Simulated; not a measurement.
# InAs (wurtzite): the structure under pressure, part 3 of 4

The task, for InAs (wurtzite): follow the structure under pressure; the runs are relaxing cell and atoms and phonons.

DFT PBE, scalar-relativistic, plane waves, PAW.

## (4) Cell and atoms relaxed at 8 GPa

It takes the final geometry of step 3.

File input.yaml:

```yaml
crystal:
  lattice:
    - [4.2628455337, 0.0, 0.0]
    - [-2.1314227668, 3.6917325246, 0.0]
    - [0.0, 0.0, 7.0122973657]
  atoms:
    - { symbol: In, position: [0.3333333333, 0.6666666667, 0.000479726] }
    - { symbol: In, position: [0.6666666667, 0.3333333333, 0.500479726] }
    - { symbol: As, position: [0.3333333333, 0.6666666667, 0.374520274] }
    - { symbol: As, position: [0.6666666667, 0.3333333333, 0.874520274] }
scf:
  occupations: { method: gaussian, width: 0.02 }
output:
  forces: true
  stress: true
  eigenvalues: true
hamiltonian:
  xc: pbe
basis:
  ecutwfc: 500
kpoints:
  mp_grid: { grid: [12, 12, 8] }
relax:
  f_tol: 0.001
  max_steps: 60
  cell: { stress_tol: 0.01, p_target: 8 }
```

The run is started by

```
$ dft run input.yaml --threads 2 --pin off --max-ram 6144MiB --backend cpu --events-out ev --progress --plain --runs-dir out
```

Standard output:

```text
Warning: RAYON_NUM_THREADS=2 ignored (pool sized by the plan → 2); use --threads N
[... 9 set-up lines as earlier in the session ...]
Crystal: 4 atoms, lattice volume = 110.355 Å³
Basis set: ecut = 500 eV, 2779 PW (Γ), exchange–correlation on 64×64×108 points (8 copies of the dense FFT grid, shifted against one another)
Bands: 34, of which v1, the nominal top of the filled ones, is band 28 counted from 1 (27 counted from 0)
[... 2 set-up lines as earlier in the session ...]
k-points: 95 of 1152 (time reversal used)
[... 8 set-up lines as earlier in the session ...]
SCF iter   1: F=—  HF=-20908.820125 eV  |F-HF|=—  |Δ(HF+E_count)|=         —  Δρ=2.13e-3  dr2=1.06e-2  ethr=1.77e-3  ⟨swp⟩=7.0  Hψ=13854  notcnv=0
preconditioner: auto → Resta (q_TF=auto, 2.437 Å⁻¹)  ε∞=3.3  [insulator: Δε(μ)=0.668 eV  Ē_g=14.018 eV  σ=0.020 eV  W_gap=0.50  n_scr=22 (ndim 8)  ℏωp=21.2 eV  f_vac=0.096  D(μ)=0.10/eV (n_scr^D=0)  ε∞_Penn≈3.3]
SCF iter   2: F=—  HF=-20908.815090 eV  |F-HF|=—  |Δ(HF+E_count)|=   5.03e-3  Δρ=9.90e-4  dr2=1.74e-3  ethr=1.89e-5  ⟨swp⟩=2.0  Hψ=6105  notcnv=0  defer=134
SCF iter   3: F=—  HF=-20908.814763 eV  |F-HF|=—  |Δ(HF+E_count)|=   3.27e-4  Δρ=3.05e-4  dr2=1.81e-4  ethr=3.10e-6  ⟨swp⟩=3.0  Hψ=5083  notcnv=0  defer=134
SCF iter   4: F=—  HF=-20908.814798 eV  |F-HF|=—  |Δ(HF+E_count)|=   3.50e-5  Δρ=1.41e-4  dr2=3.11e-5  ethr=3.23e-7  ⟨swp⟩=2.0  Hψ=3670  notcnv=0  defer=134
SCF iter   5: F=—  HF=-20908.814827 eV  |F-HF|=—  |Δ(HF+E_count)|=   2.91e-5  Δρ=3.35e-5  dr2=1.92e-6  ethr=5.55e-8  ⟨swp⟩=3.0  Hψ=5757  notcnv=0  defer=134
SCF iter   6: F=—  HF=-20908.814829 eV  |F-HF|=—  |Δ(HF+E_count)|=   1.35e-6  Δρ=2.03e-5  dr2=3.81e-7  ethr=3.43e-9  ⟨swp⟩=2.0  Hψ=5757  notcnv=0  defer=134
SCF iter   7: F=-20908.814829 eV  HF=-20908.814829 eV  |F-HF|=1.08e-8  |Δ(HF+E_count)|=   4.24e-7  Δρ=5.02e-6  dr2=2.50e-8  ethr=1.79e-10  ⟨swp⟩=9.2  Hψ=14005  notcnv=0
SCF 1 converged in 7 iterations: F = -20908.814829 eV  dr2 = 2.50e-8
relax step   1: F+E_penalty+E_count = -20908.81482926 eV  Δ(F+E_penalty+E_count) = +0.000e0 eV  max|allowed force component| = 1.292e-4 eV/Å  Δτ_max = 0.0000 Å  P = +3.996 GPa  Ω = 110.355 Å³  (7 SCF iters, dr2 threshold 1.00e-7 eV, accepted)
Crystal: 4 atoms, lattice volume = 99.888 Å³
Basis set: ecut = 500 eV, 2539 PW (Γ), exchange–correlation on 64×64×108 points (8 copies of the dense FFT grid, shifted against one another)
[... 2 set-up lines as earlier in the session ...]
iter 1 solved again at ethr=2.97e-5 eV; its pass at ethr=3.10e-3 eV (dr2=1.66e-2 eV) is discarded
SCF iter   1: F=—  HF=-20908.309703 eV  |F-HF|=—  |Δ(HF+E_count)|=         —  Δρ=3.43e-3  dr2=1.62e-2  ethr=2.97e-5  ⟨swp⟩=2.3  Hψ=17372  notcnv=0
preconditioner: auto → Resta (q_TF=auto, 2.477 Å⁻¹)  ε∞=3.4  [insulator: Δε(μ)=0.379 eV  Ē_g=14.426 eV  σ=0.020 eV  W_gap=1.00  n_scr=22 (ndim 8)  ℏωp=22.3 eV  f_vac=0.052  D(μ)=0.00/eV (n_scr^D=0)  ε∞_Penn≈3.4]
SCF iter   2: F=—  HF=-20908.307656 eV  |F-HF|=—  |Δ(HF+E_count)|=   2.05e-3  Δρ=1.96e-3  dr2=5.05e-3  ethr=2.89e-5  ⟨swp⟩=2.0  Hψ=3918  notcnv=0
SCF iter   3: F=—  HF=-20908.308036 eV  |F-HF|=—  |Δ(HF+E_count)|=   3.80e-4  Δρ=4.51e-4  dr2=3.41e-4  ethr=9.01e-6  ⟨swp⟩=3.0  Hψ=6364  notcnv=0
SCF iter   4: F=—  HF=-20908.308063 eV  |F-HF|=—  |Δ(HF+E_count)|=   2.65e-5  Δρ=2.32e-4  dr2=7.81e-5  ethr=6.10e-7  ⟨swp⟩=2.0  Hψ=5890  notcnv=0
SCF iter   5: F=—  HF=-20908.308161 eV  |F-HF|=—  |Δ(HF+E_count)|=   9.85e-5  Δρ=4.69e-5  dr2=2.79e-6  ethr=1.39e-7  ⟨swp⟩=2.0  Hψ=3990  notcnv=0
SCF iter   6: F=-20908.308168 eV  HF=-20908.308168 eV  |F-HF|=2.33e-7  |Δ(HF+E_count)|=   6.52e-6  Δρ=1.28e-5  dr2=1.76e-7  ethr=7.14e-10  ⟨swp⟩=7.1  Hψ=14130  notcnv=0
SCF 2 converged in 6 iterations: F = -20908.308168 eV  dr2 = 1.76e-7
relax step   2: F+E_penalty+E_count = -20908.30816781 eV  Δ(F+E_penalty+E_count) = +5.067e-1 eV  max|allowed force component| = 5.609e-3 eV/Å  Δτ_max = 0.0018 Å  P = +12.247 GPa  Ω = 99.888 Å³  energy of the carried Pulay correction = +6.274e-4 eV  (6 SCF iters, dr2 threshold 4.00e-7 eV, accepted)
Crystal: 4 atoms, lattice volume = 105.012 Å³
Basis set: ecut = 500 eV, 2695 PW (Γ), exchange–correlation on 64×64×108 points (8 copies of the dense FFT grid, shifted against one another)
iter 1 solved again at ethr=8.52e-6 eV; its pass at ethr=3.10e-3 eV (dr2=4.77e-3 eV) is discarded
SCF iter   1: F=—  HF=-20908.623457 eV  |F-HF|=—  |Δ(HF+E_count)|=         —  Δρ=1.75e-3  dr2=4.63e-3  ethr=8.52e-6  ⟨swp⟩=2.1  Hψ=17416  notcnv=0
preconditioner: auto → Resta (q_TF=auto, 2.457 Å⁻¹)  ε∞=3.3  [insulator: Δε(μ)=0.106 eV  Ē_g=14.216 eV  σ=0.020 eV  W_gap=1.00  n_scr=22 (ndim 8)  ℏωp=21.7 eV  f_vac=0.084  D(μ)=0.00/eV (n_scr^D=0)  ε∞_Penn≈3.3]
SCF iter   2: F=—  HF=-20908.622978 eV  |F-HF|=—  |Δ(HF+E_count)|=   4.79e-4  Δρ=9.99e-4  dr2=1.43e-3  ethr=8.26e-6  ⟨swp⟩=1.5  Hψ=3300  notcnv=0
SCF iter   3: F=—  HF=-20908.623196 eV  |F-HF|=—  |Δ(HF+E_count)|=   2.19e-4  Δρ=2.41e-4  dr2=1.08e-4  ethr=2.56e-6  ⟨swp⟩=3.0  Hψ=5866  notcnv=0
SCF iter   4: F=—  HF=-20908.623219 eV  |F-HF|=—  |Δ(HF+E_count)|=   2.28e-5  Δρ=1.21e-4  dr2=2.42e-5  ethr=1.92e-7  ⟨swp⟩=2.0  Hψ=5890  notcnv=0
SCF iter   5: F=—  HF=-20908.623254 eV  |F-HF|=—  |Δ(HF+E_count)|=   3.44e-5  Δρ=2.58e-5  dr2=9.53e-7  ethr=4.32e-8  ⟨swp⟩=2.0  Hψ=3991  notcnv=0
SCF iter   6: F=-20908.623256 eV  HF=-20908.623256 eV  |F-HF|=8.05e-8  |Δ(HF+E_count)|=   2.48e-6  Δρ=6.69e-6  dr2=5.42e-8  ethr=7.14e-10  ⟨swp⟩=7.0  Hψ=13004  notcnv=0
SCF 3 converged in 6 iterations: F = -20908.623256 eV  dr2 = 5.42e-8
relax step   3: F+E_penalty+E_count = -20908.62325617 eV  Δ(F+E_penalty+E_count) = -3.151e-1 eV  max|allowed force component| = 1.083e-3 eV/Å  Δτ_max = 0.0002 Å  P = +7.669 GPa  Ω = 105.012 Å³  energy of the carried Pulay correction = +3.127e-4 eV  (6 SCF iters, dr2 threshold 4.00e-7 eV, accepted)
Crystal: 4 atoms, lattice volume = 104.614 Å³
Basis set: ecut = 500 eV, 2683 PW (Γ), exchange–correlation on 64×64×108 points (8 copies of the dense FFT grid, shifted against one another)
iter 1 solved again at ethr=7.13e-8 eV; its pass at ethr=3.10e-3 eV (dr2=3.99e-5 eV) is discarded
SCF iter   1: F=—  HF=-20908.603822 eV  |F-HF|=—  |Δ(HF+E_count)|=         —  Δρ=1.37e-4  dr2=2.72e-5  ethr=7.13e-8  ⟨swp⟩=3.0  Hψ=16362  notcnv=0
preconditioner: auto → Resta (q_TF=auto, 2.458 Å⁻¹)  ε∞=3.3  [insulator: Δε(μ)=0.130 eV  Ē_g=14.227 eV  σ=0.020 eV  W_gap=1.00  n_scr=22 (ndim 8)  ℏωp=21.8 eV  f_vac=0.076  D(μ)=0.00/eV (n_scr^D=0)  ε∞_Penn≈3.3]
SCF iter   2: F=—  HF=-20908.603818 eV  |F-HF|=—  |Δ(HF+E_count)|=   3.83e-6  Δρ=7.73e-5  dr2=8.21e-6  ethr=4.86e-8  ⟨swp⟩=1.5  Hψ=3314  notcnv=0
SCF iter   3: F=—  HF=-20908.603819 eV  |F-HF|=—  |Δ(HF+E_count)|=   6.02e-7  Δρ=1.84e-5  dr2=6.03e-7  ethr=1.47e-8  ⟨swp⟩=2.0  Hψ=5872  notcnv=0
SCF iter   4: F=-20908.603819 eV  HF=-20908.603819 eV  |F-HF|=1.38e-7  |Δ(HF+E_count)|=   3.97e-9  Δρ=9.34e-6  dr2=1.32e-7  ethr=5.46e-10  ⟨swp⟩=5.8  Hψ=11986  notcnv=0
SCF 4 converged in 4 iterations: F = -20908.603819 eV  dr2 = 1.32e-7
relax step   4: F+E_penalty+E_count = -20908.60381866 eV  Δ(F+E_penalty+E_count) = +1.944e-2 eV  max|allowed force component| = 7.308e-4 eV/Å  Δτ_max = 0.0003 Å  P = +7.986 GPa  Ω = 104.614 Å³  energy of the carried Pulay correction = +3.366e-4 eV  (4 SCF iters, dr2 threshold 3.05e-7 eV, accepted)
Crystal: 4 atoms, lattice volume = 104.596 Å³
iter 1 solved again at ethr=5.93e-10 eV; its pass at ethr=3.10e-3 eV (dr2=3.32e-7 eV) is discarded
SCF iter   1: F=—  HF=-20908.602962 eV  |F-HF|=—  |Δ(HF+E_count)|=         —  Δρ=1.61e-5  dr2=2.97e-7  ethr=5.93e-10  ⟨swp⟩=2.3  Hψ=15447  notcnv=0
preconditioner: auto → Resta (q_TF=auto, 2.458 Å⁻¹)  ε∞=3.3  [insulator: Δε(μ)=0.130 eV  Ē_g=14.228 eV  σ=0.020 eV  W_gap=1.00  n_scr=22 (ndim 8)  ℏωp=21.8 eV  f_vac=0.076  D(μ)=0.00/eV (n_scr^D=0)  ε∞_Penn≈3.3]
SCF iter   2: F=—  HF=-20908.602961 eV  |F-HF|=—  |Δ(HF+E_count)|=   2.20e-7  Δρ=9.49e-6  dr2=1.35e-7  ethr=5.31e-10  ⟨swp⟩=1.3  Hψ=3264  notcnv=0
SCF iter   3: F=—  HF=-20908.602961 eV  |F-HF|=—  |Δ(HF+E_count)|=   1.24e-7  Δρ=1.80e-6  dr2=5.56e-9  ethr=2.41e-10  ⟨swp⟩=2.0  Hψ=3990  notcnv=0
SCF iter   4: F=—  HF=-20908.602961 eV  |F-HF|=—  |Δ(HF+E_count)|=   9.68e-9  Δρ=6.94e-7  dr2=5.85e-10  ethr=9.93e-12  ⟨swp⟩=2.0  Hψ=5890  notcnv=0
SCF iter   5: F=-20908.602961 eV  HF=-20908.602961 eV  |F-HF|=1.42e-10  |Δ(HF+E_count)|=  9.90e-10  Δρ=2.85e-7  dr2=9.28e-11  ethr=1.02e-12  ⟨swp⟩=4.6  Hψ=9772  notcnv=0
SCF 5 converged in 5 iterations: F = -20908.602961 eV  dr2 = 9.28e-11
relax step   5: F+E_penalty+E_count = -20908.60296142 eV  Δ(F+E_penalty+E_count) = +8.572e-4 eV  max|allowed force component| = 6.699e-4 eV/Å  Δτ_max = 0.0001 Å  P = +7.999 GPa  Ω = 104.596 Å³  energy of the carried Pulay correction = +3.376e-4 eV  (5 SCF iters, dr2 threshold 5.71e-10 eV, accepted)
[... 1 set-up line as earlier in the session ...]
iter 1 solved again at ethr=7.17e-8 eV; its pass at ethr=3.10e-3 eV (dr2=4.02e-5 eV) is discarded
SCF iter   1: F=—  HF=-20908.602675 eV  |F-HF|=—  |Δ(HF+E_count)|=         —  Δρ=2.34e-5  dr2=6.14e-8  ethr=7.17e-8  ⟨swp⟩=3.2  Hψ=22062  notcnv=0
SCF iter   2: F=—  HF=-20908.602675 eV  |F-HF|=—  |Δ(HF+E_count)|=   5.38e-8  Δρ=1.23e-5  dr2=2.02e-8  ethr=1.10e-10  ⟨swp⟩=2.3  Hψ=5945  notcnv=0
SCF iter   3: F=—  HF=-20908.602676 eV  |F-HF|=—  |Δ(HF+E_count)|=   1.29e-7  Δρ=1.51e-6  dr2=3.01e-10  ethr=3.60e-11  ⟨swp⟩=2.0  Hψ=4940  notcnv=0
SCF iter   4: F=—  HF=-20908.602676 eV  |F-HF|=—  |Δ(HF+E_count)|=   1.81e-9  Δρ=1.72e-7  dr2=2.44e-11  ethr=1.00e-12  ⟨swp⟩=2.0  Hψ=5890  notcnv=0
SCF iter   5: F=—  HF=-20908.602676 eV  |F-HF|=—  |Δ(HF+E_count)|=  3.64e-12  Δρ=6.03e-8  dr2=2.70e-12  ethr=1.00e-12  ⟨swp⟩=1.0  Hψ=3230  notcnv=0
SCF iter   6: F=-20908.602676 eV  HF=-20908.602676 eV  |F-HF|=1.09e-11  |Δ(HF+E_count)|=  3.64e-12  Δρ=2.07e-8  dr2=4.05e-13  ethr=1.00e-12  ⟨swp⟩=5.0  Hψ=11640  notcnv=0
SCF 6 converged in 6 iterations: F = -20908.602676 eV  dr2 = 4.05e-13
relax step   6: F+E_penalty+E_count = -20908.60267560 eV  Δ(F+E_penalty+E_count) = +2.858e-4 eV  max|allowed force component| = 6.689e-4 eV/Å  Δτ_max = 0.0000 Å  P = +7.996 GPa  Ω = 104.596 Å³  stress off target by 5.87e-3 GPa  SCF on the basis re-selected at this cell (its energy is not comparable with the rows above)  (6 SCF iters)
basis re-selected at this cell: Δ(F+E_penalty+E_count) = +2.858e-4 eV, ΔP = -0.003 GPa vs the last step (what re-selecting the basis moved, of the pressure what is left beyond the Pulay correction that the steps carried, after the strain that the cell walked since its last selection, with what the two solves' SCF thresholds leave and, on support functions, any second-order correction that the steps lacked; it is no measure of the basis error at this ecutwfc). This SCF's stress stands 5.87e-3 GPa from its target on what of the cell is left free (relax.cell.stress_tol is 1.00e-2 GPa) and its largest allowed force component is 6.69e-4 eV/Å (relax.f_tol is 1.00e-3 eV/Å): within both
SCF converged after 6 iterations
Free energy (F): -20908.602676 eV
Harris-Foulkes:  -20908.602676 eV  (|F-HF|=1.09e-11)
Internal energy: -20908.602676 eV  (E = F + TS)
E sigma→0 (E₀):  -20908.602676 eV
Fermi energy:    8.743238 eV
--- Per-component energies (eV) ---
  E_band       = -587.044164
  E_kinetic    = 698.190299
  E_local      = -6414.045418  (includes V_loc(G=0)·N_el)
  E_nonlocal   = -606.430257
  E_hartree    = 3120.193540
  E_xc         = -591.005162
  E_vxc        = -359.883074  (∫ρ·V_xc dr)
  E_paw        = -11981.858660  (= ΣΔE_a)
  E_vpaw       = -145.262798  (= ΣTr[D̂ρ^β])
  E_aug_tail   = 0.000004  (compensation charges beyond the density's cutoff)
  E_ewald      = -5133.647021
  E_smearing   = -0.000000  (= −TS)
  E_closure    = -0.000000  (closes the sum)
  Σ components = -20908.602676   (vs F -20908.602676, Δ=0.00e0)
--- Forces (eV/Å), atoms counted from 1 ---
  atom   1  In     0.00000000    -0.00000000    -0.00066893
  atom   2  In     0.00000000     0.00000000    -0.00066893
  atom   3  As     0.00000000    -0.00000000     0.00066892
  atom   4  As     0.00000000     0.00000000     0.00066892
  max |Σ_I F_I| component: 2.24e-8 eV/Å
--- Stress (GPa, compression-positive) ---
        7.994130      -0.000000       0.000000
       -0.000000       7.994130      -0.000000
        0.000000      -0.000000       8.000864
  P = ⅓ Tr σ = 7.9964 GPa (79.964 kbar)
--- Band table (eV; the first three rows and the last of 95) ---
  k-point 0: bands = ["-26.4283", "-26.4282", "-26.4251", "-26.4251", "-26.4250", "-26.4250", "-26.4160", "-26.4160", "-26.4156", "-26.4156", "-6.0560", "-5.9017", "-5.8947", "-5.8947", "-5.8699", "-5.8699", "-5.7644", "-5.7644", "-5.7371", "-5.7371", "-3.6312", "-1.9862", "2.5385", "7.5383", "7.5383", "8.5118", "8.6771", "8.6771", "8.8074", "9.5288", "12.4506", "12.4506", "12.7511", "14.1003"]
  k-point 1: bands = ["-26.4283", "-26.4282", "-26.4251", "-26.4251", "-26.4250", "-26.4250", "-26.4160", "-26.4160", "-26.4156", "-26.4156", "-6.0506", "-5.9082", "-5.8940", "-5.8940", "-5.8711", "-5.8711", "-5.7631", "-5.7631", "-5.7379", "-5.7379", "-3.5864", "-2.0842", "2.7170", "7.5735", "7.5735", "7.6812", "8.6218", "8.6218", "9.5393", "9.5700", "12.4982", "12.4982", "12.6714", "14.0011"]
  k-point 2: bands = ["-26.4283", "-26.4282", "-26.4251", "-26.4251", "-26.4250", "-26.4250", "-26.4159", "-26.4159", "-26.4156", "-26.4156", "-6.0353", "-5.9266", "-5.8918", "-5.8918", "-5.8743", "-5.8743", "-5.7597", "-5.7597", "-5.7404", "-5.7404", "-3.4548", "-2.3341", "3.2065", "6.6911", "7.6763", "7.6763", "8.4718", "8.4718", "9.6914", "10.1357", "12.6356", "12.6356", "12.6656", "13.7510"]
  k-point 94: bands = ["-26.4280", "-26.4280", "-26.4251", "-26.4251", "-26.4251", "-26.4251", "-26.4156", "-26.4156", "-26.4155", "-26.4155", "-6.0860", "-6.0860", "-5.8395", "-5.8395", "-5.8356", "-5.8356", "-5.7566", "-5.7566", "-5.7542", "-5.7542", "-1.4865", "-1.4865", "2.6374", "2.6374", "5.1623", "5.1623", "7.0372", "7.0372", "10.8839", "10.8839", "13.2176", "13.2176", "14.4296", "14.4296"]
--- Relaxed structure (5 steps of the walk, 5 accepted, 1 SCFs on fresh bases) ---
  F+E_penalty+E_count = -20908.60267560 eV   max|allowed force component| = 6.689e-4 eV/Å   (the final SCF, on the basis selected at the relaxed cell)
  cell:  # Å, volume = 104.5964 Å³
    - [4.185440842758348, -2.8343231629484533e-11, 9.12869632615121e-34]
    - [-2.092720421354628, 3.624698095879852, -4.841202096739112e-35]
    - [2.252478984785639e-33, 2.2766755363800163e-33, 6.894513383548093]
  atoms:
    - { symbol: In, position: [0.33333333333333326, 0.6666666666666666, 0.0007395520661415269] }
    - { symbol: In, position: [0.6666666666666666, 0.33333333333333337, 0.5007395520661416] }
    - { symbol: As, position: [0.33333333333333326, 0.6666666666666666, 0.3742604479338585] }
    - { symbol: As, position: [0.6666666666666666, 0.33333333333333337, 0.8742604479338585] }
```

Run time: 2.1 min. Hardware: 2 threads of Intel Xeon Platinum 8259CL at 2.50GHz (Skylake/Cascade Lake), shared host; peak memory 0.7 GiB.

Relaxation path:

```
step  E - E(step 1) (eV/cell)  largest force component (eV/Å)  pressure (GPa)  volume (Å³)
   1                   0.0000                          0.0001            4.00       110.35
   2                   0.5067                          0.0056           12.25        99.89
   3                   0.1916                          0.0011            7.67       105.01
   4                   0.2110                          0.0007            7.99       104.61
   5                   0.2119                          0.0007            8.00       104.60
   6                   0.2122                          0.0007            8.00       104.60
```

Step 1 is the start. Step 6 repeats the geometry before it on a plane-wave basis chosen anew for that cell, so its energy need not be comparable with the rows above.

«Before» is this run's own start.

|  | before | after | change |
| --- | --- | --- | --- |
| a (Å) | 4.263 | 4.185 | -1.8 % |
| b (Å) | 4.263 | 4.185 | -1.8 % |
| c (Å) | 7.012 | 6.895 | -1.7 % |
| volume (Å³/atom) | 27.59 | 26.15 | -5.2 % |
| shortest distance (Å) | 2.615 | 2.569 | -1.8 % |
| space group (0.01 Å) | P6_3mc | P6_3mc | same |

The run keeps the 12 symmetry operations of the start, so it could not have lowered the symmetry.

## (5) Zone-centre phonons at 0 GPa

It takes the final geometry of step 2.

File input.yaml:

```yaml
crystal:
  lattice:
    - [4.3651854157, 0.0, 0.0]
    - [-2.1825927078, 3.7803614622, 0.0]
    - [0.0, 0.0, 7.1716576476]
  atoms:
    - { symbol: In, position: [0.3333333333, 0.6666666667, 0.0002076844] }
    - { symbol: In, position: [0.6666666667, 0.3333333333, 0.5002076844] }
    - { symbol: As, position: [0.3333333333, 0.6666666667, 0.3747923156] }
    - { symbol: As, position: [0.6666666667, 0.3333333333, 0.8747923156] }
scf:
  occupations: { method: gaussian, width: 0.02 }
output: {}
hamiltonian:
  xc: pbe
basis:
  ecutwfc: 500
kpoints:
  mp_grid: { grid: [12, 12, 8] }
phonons:
  method: dfpt
  dielectric: false
  eigenvectors: false
```

The run is started by

```
$ dft run input.yaml --threads 2 --pin off --max-ram 6144MiB --backend cpu --events-out ev --progress --plain --runs-dir out
```

Standard output (excerpt; [...] marks lines left out):

```text
Warning: RAYON_NUM_THREADS=2 ignored (pool sized by the plan → 2); use --threads N
[...]
[... 4 set-up lines as earlier in the session ...]
[...]
Crystal: 4 atoms, lattice volume = 118.347 Å³
[...]
  ASR residual: 1.335e-4 → 0.000e0 eV/Å²; symmetrization residual: 3.965e-5 eV/Å²
  ASR residual per site (eV/Å²): 1.33e-4 1.33e-4 7.62e-5 7.62e-5
  Γ frequencies (cm⁻¹): 0.00 0.00 0.00 39.69 39.69 143.09 191.44 194.60 194.60 198.36 201.68 201.68
  non-analytic LO–TO correction: not included (Born effective charges unavailable; polar crystals: no LO–TO splitting at Γ)
```

Run time: 7.5 min. Hardware: 2 threads of Intel Xeon Platinum 8259CL at 2.50GHz (Skylake/Cascade Lake), shared host; peak memory 4.4 GiB.

The optical modes at Γ, the three translations left out (i: imaginary):

```csv
cm⁻¹,meV,modes
40,4.9,2
143,17.7,1
191,23.7,1
195,24.1,2
198,24.6,1
202,25.0,2
```

## (6) Zone-centre phonons at 4 GPa

It takes the final geometry of step 3.

File input.yaml:

```yaml
crystal:
  lattice:
    - [4.2628455337, 0.0, 0.0]
    - [-2.1314227668, 3.6917325246, 0.0]
    - [0.0, 0.0, 7.0122973657]
  atoms:
    - { symbol: In, position: [0.3333333333, 0.6666666667, 0.000479726] }
    - { symbol: In, position: [0.6666666667, 0.3333333333, 0.500479726] }
    - { symbol: As, position: [0.3333333333, 0.6666666667, 0.374520274] }
    - { symbol: As, position: [0.6666666667, 0.3333333333, 0.874520274] }
scf:
  occupations: { method: gaussian, width: 0.02 }
output: {}
hamiltonian:
  xc: pbe
basis:
  ecutwfc: 500
kpoints:
  mp_grid: { grid: [12, 12, 8] }
phonons:
  method: dfpt
  dielectric: false
  eigenvectors: false
```

The run is started by

```
$ dft run input.yaml --threads 2 --pin off --max-ram 6144MiB --backend cpu --events-out ev --progress --plain --runs-dir out
```

Standard output (excerpt; [...] marks lines left out):

```text
Warning: RAYON_NUM_THREADS=2 ignored (pool sized by the plan → 2); use --threads N
[...]
[... 4 set-up lines as earlier in the session ...]
[...]
Crystal: 4 atoms, lattice volume = 110.355 Å³
[...]
  ASR residual: 1.156e-4 → 0.000e0 eV/Å²; symmetrization residual: 2.725e-5 eV/Å²
  ASR residual per site (eV/Å²): 1.16e-4 1.16e-4 2.77e-5 2.77e-5
  Γ frequencies (cm⁻¹): 0.00 0.00 0.00 32.84 32.84 150.56 213.43 216.22 216.22 218.07 220.51 220.51
  non-analytic LO–TO correction: not included (Born effective charges unavailable; polar crystals: no LO–TO splitting at Γ)
```

Wall time 6.9 min (2 threads of Intel Xeon Platinum 8259CL at 2.50GHz (Skylake/Cascade Lake), shared host); peak memory 4.2 GiB.

Optical levels at the zone centre, without the three acoustic modes (i: imaginary):

```csv
cm⁻¹,meV,modes
33,4.1,2
151,18.7,1
213,26.5,1
216,26.8,2
218,27.0,1
221,27.3,2
```

## (7) Zone-centre phonons at 8 GPa

It takes the final geometry of step 4.

File input.yaml:

```yaml
crystal:
  lattice:
    - [4.1854408428, 0.0, 0.0]
    - [-2.0927204214, 3.6246980959, 0.0]
    - [0.0, 0.0, 6.8945133835]
  atoms:
    - { symbol: In, position: [0.3333333333, 0.6666666667, 0.0007395521] }
    - { symbol: In, position: [0.6666666667, 0.3333333333, 0.5007395521] }
    - { symbol: As, position: [0.3333333333, 0.6666666667, 0.3742604479] }
    - { symbol: As, position: [0.6666666667, 0.3333333333, 0.8742604479] }
scf:
  occupations: { method: gaussian, width: 0.02 }
output: {}
hamiltonian:
  xc: pbe
basis:
  ecutwfc: 500
kpoints:
  mp_grid: { grid: [12, 12, 8] }
phonons:
  method: dfpt
  dielectric: false
  eigenvectors: false
```

The run is started by

```
$ dft run input.yaml --threads 2 --pin off --max-ram 6144MiB --backend cpu --events-out ev --progress --plain --runs-dir out
```

Standard output (excerpt; [...] marks lines left out):

```text
Warning: RAYON_NUM_THREADS=2 ignored (pool sized by the plan → 2); use --threads N
[...]
[... 4 set-up lines as earlier in the session ...]
[...]
Crystal: 4 atoms, lattice volume = 104.596 Å³
[...]
  ASR residual: 1.464e-4 → 0.000e0 eV/Å²; symmetrization residual: 2.416e-5 eV/Å²
  ASR residual per site (eV/Å²): 1.46e-4 1.46e-4 4.05e-5 4.05e-5
  Γ frequencies (cm⁻¹): 0.00 0.00 0.00 23.80 23.80 156.39 231.71 234.21 234.63 234.63 235.90 235.90
  non-analytic LO–TO correction: not included (Born effective charges unavailable; polar crystals: no LO–TO splitting at Γ)
```

Wall time 6.4 min (2 threads of Intel Xeon Platinum 8259CL at 2.50GHz (Skylake/Cascade Lake), shared host); peak memory 4 GiB.

The optical modes at Γ, the three translations left out (i: imaginary):

```csv
cm⁻¹,modes
24,2
156,1
232,1
234,1
235,2
236,2
```

(Part 3 of 4 ends here.)
